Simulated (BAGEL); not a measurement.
**One shape, several levels: doublet SiN2H6O+**

We compute a comparison of 3 runs (ROHF/6-31G*, UHF/6-31G*, ROHF/def2-SVP) of doublet SiN2H6O+. 

The results are computed with BAGEL 1.2.2.

## (1) The system as given

SiN2H6O+: 10 atoms, total charge +1, spin state doublet. SMILES of the parent species: `N[SiH](N)O`. The coordinates come from a PBE0-D4/def2-TZVP relaxation. This is one conformer, not always the lowest. That shape belongs to the parent species and isn't relaxed for this state.

Bond lengths: N1–Si2 1.713 Å, Si2–N3 1.706 Å, Si2–O4 1.648 Å, N1–H5 1.007 Å, N1–H6 1.007 Å, Si2–H7 1.482 Å, N3–H8 1.007 Å, N3–H9 1.006 Å, O4–H10 0.959 Å. Some angles: N1–Si2–N3 104.7°, N1–Si2–O4 106.6°, N3–Si2–O4 119.3°, N1–Si2–H7 118.9°, N3–Si2–H7 106.1°, O4–Si2–H7 102.2°, Si2–N1–H5 119.8°, Si2–N1–H6 119.6°, Si2–N3–H8 121.6°, Si2–N3–H9 120.9°.

## (2) The energy at ROHF/6-31G(d) (density fitting with qzvpp-jkfit, spherical functions) (run 1)

The input, job.json:

```json
{ "bagel": [

{
  "title": "molecule",
  "basis": "6-31gs.json",
  "df_basis": "qzvpp-jkfit",
  "angstrom": "true",
  "geometry": [
    { "atom": "N", "xyz": [   -0.775500,    1.215500,   -0.137800 ] },
    { "atom": "Si", "xyz": [    0.492300,    0.085700,    0.087100 ] },
    { "atom": "N", "xyz": [   -0.248600,   -1.249800,    0.847400 ] },
    { "atom": "O", "xyz": [    1.206700,   -0.118300,   -1.384200 ] },
    { "atom": "H", "xyz": [   -0.620700,    2.036300,   -0.700200 ] },
    { "atom": "H", "xyz": [   -1.413200,    1.405300,    0.618200 ] },
    { "atom": "H", "xyz": [    1.642700,    0.459500,    0.944000 ] },
    { "atom": "H", "xyz": [   -1.123500,   -1.625000,    0.519700 ] },
    { "atom": "H", "xyz": [    0.302300,   -1.942900,    1.325300 ] },
    { "atom": "H", "xyz": [    0.620800,   -0.317400,   -2.116600 ] }
  ]
},
{ "title": "rohf", "charge": 1, "nopen": 1 },
{ "title": "print", "file": "orbitals.molden", "orbitals": "true" }

]}
```

The basis set 6-31G* is read from a file made from the Basis Set Exchange's data (not shown).

On the command line:

```bash
BAGEL_NUM_THREADS=1 BAGEL job.json > job.out
```

What it wrote:

```text
* using 1 threads per process

  ===============================================================
  ===============================================================

  *** Geometry ***

  { "atom" : "N", "xyz" : [     -1.465483,      2.296962,     -0.260404 ] },
  { "atom" : "Si", "xyz" : [      0.930312,      0.161950,      0.164595 ] },
  { "atom" : "N", "xyz" : [     -0.469786,     -2.361780,      1.601354 ] },
  { "atom" : "O", "xyz" : [      2.280333,     -0.223555,     -2.615759 ] },
  { "atom" : "H", "xyz" : [     -1.172953,      3.848049,     -1.323186 ] },
  { "atom" : "H", "xyz" : [     -2.670561,      2.655632,      1.168229 ] },
  { "atom" : "H", "xyz" : [      3.104253,      0.868329,      1.783901 ] },
  { "atom" : "H", "xyz" : [     -2.123107,     -3.070805,      0.982091 ] },
  { "atom" : "H", "xyz" : [      0.571264,     -3.671549,      2.504454 ] },
  { "atom" : "H", "xyz" : [      1.173142,     -0.599799,     -3.999794 ] },

  Number of auxiliary basis functions:      467

  Since a DF basis is specified, we compute 2- and 3-index integrals:
    o Being stored without compression. Storage requirement is 0.019 GB

  Number of basis functions:       72
  Number of electrons      :       42

    * METHOD: MOLECULE                             0.58

  *** Open-shell HF ***

  === Nuclear Repulsion ===
   186.6158375774

      * DIIS with orbital gradients will be used.

  === ROHF iteration (6-31gs.json) ===
      0       -475.58785126          0.05280314           0.22
      1       -475.81204745          0.03190284           0.21
      2       -475.88880709          0.01817125           0.22
      3       -475.92888269          0.00396700           0.20
      4       -475.93993229          0.00222705           0.19
      5       -475.94352677          0.00098640           0.20
      6       -475.94420031          0.00041880           0.19
      7       -475.94431666          0.00028989           0.18
      8       -475.94438636          0.00019628           0.17
      9       -475.94439648          0.00006955           0.19
     10       -475.94441211          0.00003096           0.18
     11       -475.94441476          0.00000906           0.19
     12       -475.94441699          0.00000436           0.19
     13       -475.94441700          0.00000201           0.19
     14       -475.94441704          0.00000081           0.19
     15       -475.94441692          0.00000041           0.17
     16       -475.94441690          0.00000019           0.21
     17       -475.94441689          0.00000009           0.20
     18       -475.94441689          0.00000004           0.19
     19       -475.94441689          0.00000002           0.18
     20       -475.94441690          0.00000001           0.21
    * SCF iteration converged.

    * S^2 (ROHF) is 0.7500

    * Permanent dipole moment:
           (    2.080311,    -1.481298,    -0.011076) a.u.

    * METHOD: ROHF                                 4.44

    * METHOD: PRINT                                0.01

  ===============================================================
```

Wall time 5.7 s (1 thread of Intel Xeon at 2.50GHz (Skylake/Cascade Lake), shared host); peak memory 0.098 GiB.

## (3) A single-point energy at UHF/6-31G(d) (density fitting with qzvpp-jkfit, spherical functions) (run 2)

The input, input.json:

```json
{ "bagel" : [

{
  "title" : "molecule",
  "basis" : "6-31gs.json",
  "df_basis" : "qzvpp-jkfit",
  "angstrom" : true,
  "geometry" : [
    { "atom" : "N", "xyz" : [   -0.775500,    1.215500,   -0.137800 ] },
    { "atom" : "Si", "xyz" : [    0.492300,    0.085700,    0.087100 ] },
    { "atom" : "N", "xyz" : [   -0.248600,   -1.249800,    0.847400 ] },
    { "atom" : "O", "xyz" : [    1.206700,   -0.118300,   -1.384200 ] },
    { "atom" : "H", "xyz" : [   -0.620700,    2.036300,   -0.700200 ] },
    { "atom" : "H", "xyz" : [   -1.413200,    1.405300,    0.618200 ] },
    { "atom" : "H", "xyz" : [    1.642700,    0.459500,    0.944000 ] },
    { "atom" : "H", "xyz" : [   -1.123500,   -1.625000,    0.519700 ] },
    { "atom" : "H", "xyz" : [    0.302300,   -1.942900,    1.325300 ] },
    { "atom" : "H", "xyz" : [    0.620800,   -0.317400,   -2.116600 ] }
  ]
},
{
  "title" : "uhf",
  "charge" : 1,
  "nopen" : 1
},
{
  "title" : "print",
  "file" : "orbitals.molden",
  "orbitals" : true
}

]}
```

The basis set 6-31G* is read from a file made from the Basis Set Exchange's data (not shown).

On the command line:

```bash
BAGEL_NUM_THREADS=1 BAGEL input.json > input.out
```

What it wrote:

```text
* using 1 threads per process

  ===============================================================
  ===============================================================

  *** Geometry ***

  { "atom" : "N", "xyz" : [     -1.465483,      2.296962,     -0.260404 ] },
  { "atom" : "Si", "xyz" : [      0.930312,      0.161950,      0.164595 ] },
  { "atom" : "N", "xyz" : [     -0.469786,     -2.361780,      1.601354 ] },
  { "atom" : "O", "xyz" : [      2.280333,     -0.223555,     -2.615759 ] },
  { "atom" : "H", "xyz" : [     -1.172953,      3.848049,     -1.323186 ] },
  { "atom" : "H", "xyz" : [     -2.670561,      2.655632,      1.168229 ] },
  { "atom" : "H", "xyz" : [      3.104253,      0.868329,      1.783901 ] },
  { "atom" : "H", "xyz" : [     -2.123107,     -3.070805,      0.982091 ] },
  { "atom" : "H", "xyz" : [      0.571264,     -3.671549,      2.504454 ] },
  { "atom" : "H", "xyz" : [      1.173142,     -0.599799,     -3.999794 ] },

  Number of auxiliary basis functions:      467

  Since a DF basis is specified, we compute 2- and 3-index integrals:
    o Being stored without compression. Storage requirement is 0.019 GB

  Number of basis functions:       72
  Number of electrons      :       42

    * METHOD: MOLECULE                             0.57

  *** Open-shell HF ***

  === Nuclear Repulsion ===
   186.6158375774

      * DIIS with orbital gradients will be used.

  === UHF iteration (6-31gs.json) ===
      0       -475.58785126          0.05280314           0.20
      1       -475.82354936          0.03135028           0.21
      2       -475.90060977          0.01765559           0.20
      3       -475.93619746          0.00323399           0.17
      4       -475.94441473          0.00191634           0.19
      5       -475.94762596          0.00096686           0.18
[... 16 lines of this table left out ...]
     22       -475.94892599          0.00000001           0.19
     23       -475.94892599          0.00000000           0.20
    * SCF iteration converged.

    * S^2 (UHF) is 0.7601

    * Permanent dipole moment:
           (    2.065782,    -1.472958,    -0.017202) a.u.

    * METHOD: UHF                                  4.79

    * METHOD: PRINT                                0.01

  ===============================================================
```

Wall time 6 s (1 thread of Intel Xeon at 2.50GHz (Skylake/Cascade Lake), shared host); peak memory 0.098 GiB.

## (4) The energy at ROHF/def2-SVP (density fitting with qzvpp-jkfit) (run 3)

The input, calc.json:

```json
{ "bagel" : [

{
  "title" : "molecule",
  "basis" : "svp",
  "df_basis" : "qzvpp-jkfit",
  "angstrom" : true,
  "geometry" : [
    { "atom" : "N", "xyz" : [      -0.775500,       1.215500,      -0.137800 ] },
    { "atom" : "Si", "xyz" : [       0.492300,       0.085700,       0.087100 ] },
    { "atom" : "N", "xyz" : [      -0.248600,      -1.249800,       0.847400 ] },
    { "atom" : "O", "xyz" : [       1.206700,      -0.118300,      -1.384200 ] },
    { "atom" : "H", "xyz" : [      -0.620700,       2.036300,      -0.700200 ] },
    { "atom" : "H", "xyz" : [      -1.413200,       1.405300,       0.618200 ] },
    { "atom" : "H", "xyz" : [       1.642700,       0.459500,       0.944000 ] },
    { "atom" : "H", "xyz" : [      -1.123500,      -1.625000,       0.519700 ] },
    { "atom" : "H", "xyz" : [       0.302300,      -1.942900,       1.325300 ] },
    { "atom" : "H", "xyz" : [       0.620800,      -0.317400,      -2.116600 ] }
  ]
},

{
  "title" : "rohf",
  "charge" : 1,
  "nopen" : 1
},

{
  "title" : "print",
  "file" : "orbitals.molden",
  "orbitals" : true
}

]}
```

On the command line:

```bash
BAGEL_NUM_THREADS=1 BAGEL calc.json > calc.out
```

What it wrote:

```text
* using 1 threads per process

  ===============================================================
  ===============================================================

  *** Geometry ***

  { "atom" : "N", "xyz" : [     -1.465483,      2.296962,     -0.260404 ] },
  { "atom" : "Si", "xyz" : [      0.930312,      0.161950,      0.164595 ] },
  { "atom" : "N", "xyz" : [     -0.469786,     -2.361780,      1.601354 ] },
  { "atom" : "O", "xyz" : [      2.280333,     -0.223555,     -2.615759 ] },
  { "atom" : "H", "xyz" : [     -1.172953,      3.848049,     -1.323186 ] },
  { "atom" : "H", "xyz" : [     -2.670561,      2.655632,      1.168229 ] },
  { "atom" : "H", "xyz" : [      3.104253,      0.868329,      1.783901 ] },
  { "atom" : "H", "xyz" : [     -2.123107,     -3.070805,      0.982091 ] },
  { "atom" : "H", "xyz" : [      0.571264,     -3.671549,      2.504454 ] },
  { "atom" : "H", "xyz" : [      1.173142,     -0.599799,     -3.999794 ] },

  Number of auxiliary basis functions:      467

  Since a DF basis is specified, we compute 2- and 3-index integrals:
    o Being stored without compression. Storage requirement is 0.030 GB

  Number of basis functions:       90
  Number of electrons      :       42

    * METHOD: MOLECULE                             0.56

  *** Open-shell HF ***

  === Nuclear Repulsion ===
   186.6158375774

      * DIIS with orbital gradients will be used.

  === ROHF iteration (svp) ===
      0       -475.41919754          0.04059729           0.27
      1       -475.62471225          0.02546938           0.22
      2       -475.69241867          0.01422094           0.23
      3       -475.72656823          0.00315489           0.19
      4       -475.73573366          0.00172955           0.24
      5       -475.73864281          0.00079404           0.24
      6       -475.73921330          0.00034106           0.27
      7       -475.73929335          0.00023000           0.26
      8       -475.73936117          0.00015224           0.22
      9       -475.73936999          0.00005717           0.22
     10       -475.73938285          0.00002872           0.22
     11       -475.73938546          0.00001305           0.26
     12       -475.73938666          0.00000610           0.24
     13       -475.73938705          0.00000191           0.23
     14       -475.73938709          0.00000086           0.24
     15       -475.73938694          0.00000042           0.32
     16       -475.73938692          0.00000021           0.33
     17       -475.73938689          0.00000010           0.22
     18       -475.73938690          0.00000005           0.24
     19       -475.73938690          0.00000002           0.30
     20       -475.73938690          0.00000001           0.27
    * SCF iteration converged.

    * S^2 (ROHF) is 0.7500

    * Permanent dipole moment:
           (    2.058171,    -1.468784,    -0.011243) a.u.

    * METHOD: ROHF                                 5.62

    * METHOD: PRINT                                0.02

  ===============================================================
```

Run time: 6.9 s. Hardware: 1 thread of Intel Xeon at 2.50GHz (Skylake/Cascade Lake), shared host; peak memory 0.12 GiB.

## (5) All runs side by side

| run | level | energy (Eh) | ⟨S²⟩ | wall time |
| --- | --- | --- | --- | --- |
| 1 | ROHF/6-31G* (density fitting with qzvpp-jkfit, spherical functions) | -475.944417 | 0.750 | 5.7 s |
| 2 | UHF/6-31G* (density fitting with qzvpp-jkfit, spherical functions) | -475.948926 | 0.760 | 6 s |
| 3 | ROHF/def2-SVP (density fitting with qzvpp-jkfit) | -475.739387 | 0.750 | 6.9 s |

## (6) Outcome

| quantity | value |
| --- | --- |
| run 3: total energy | -475.73939 Eh |
| run 3: ⟨S²⟩ | 0.750 |

What this shows: Over the runs the total energy spans 5.702 eV. All runs together took 19 s, the longest 6.9 s.
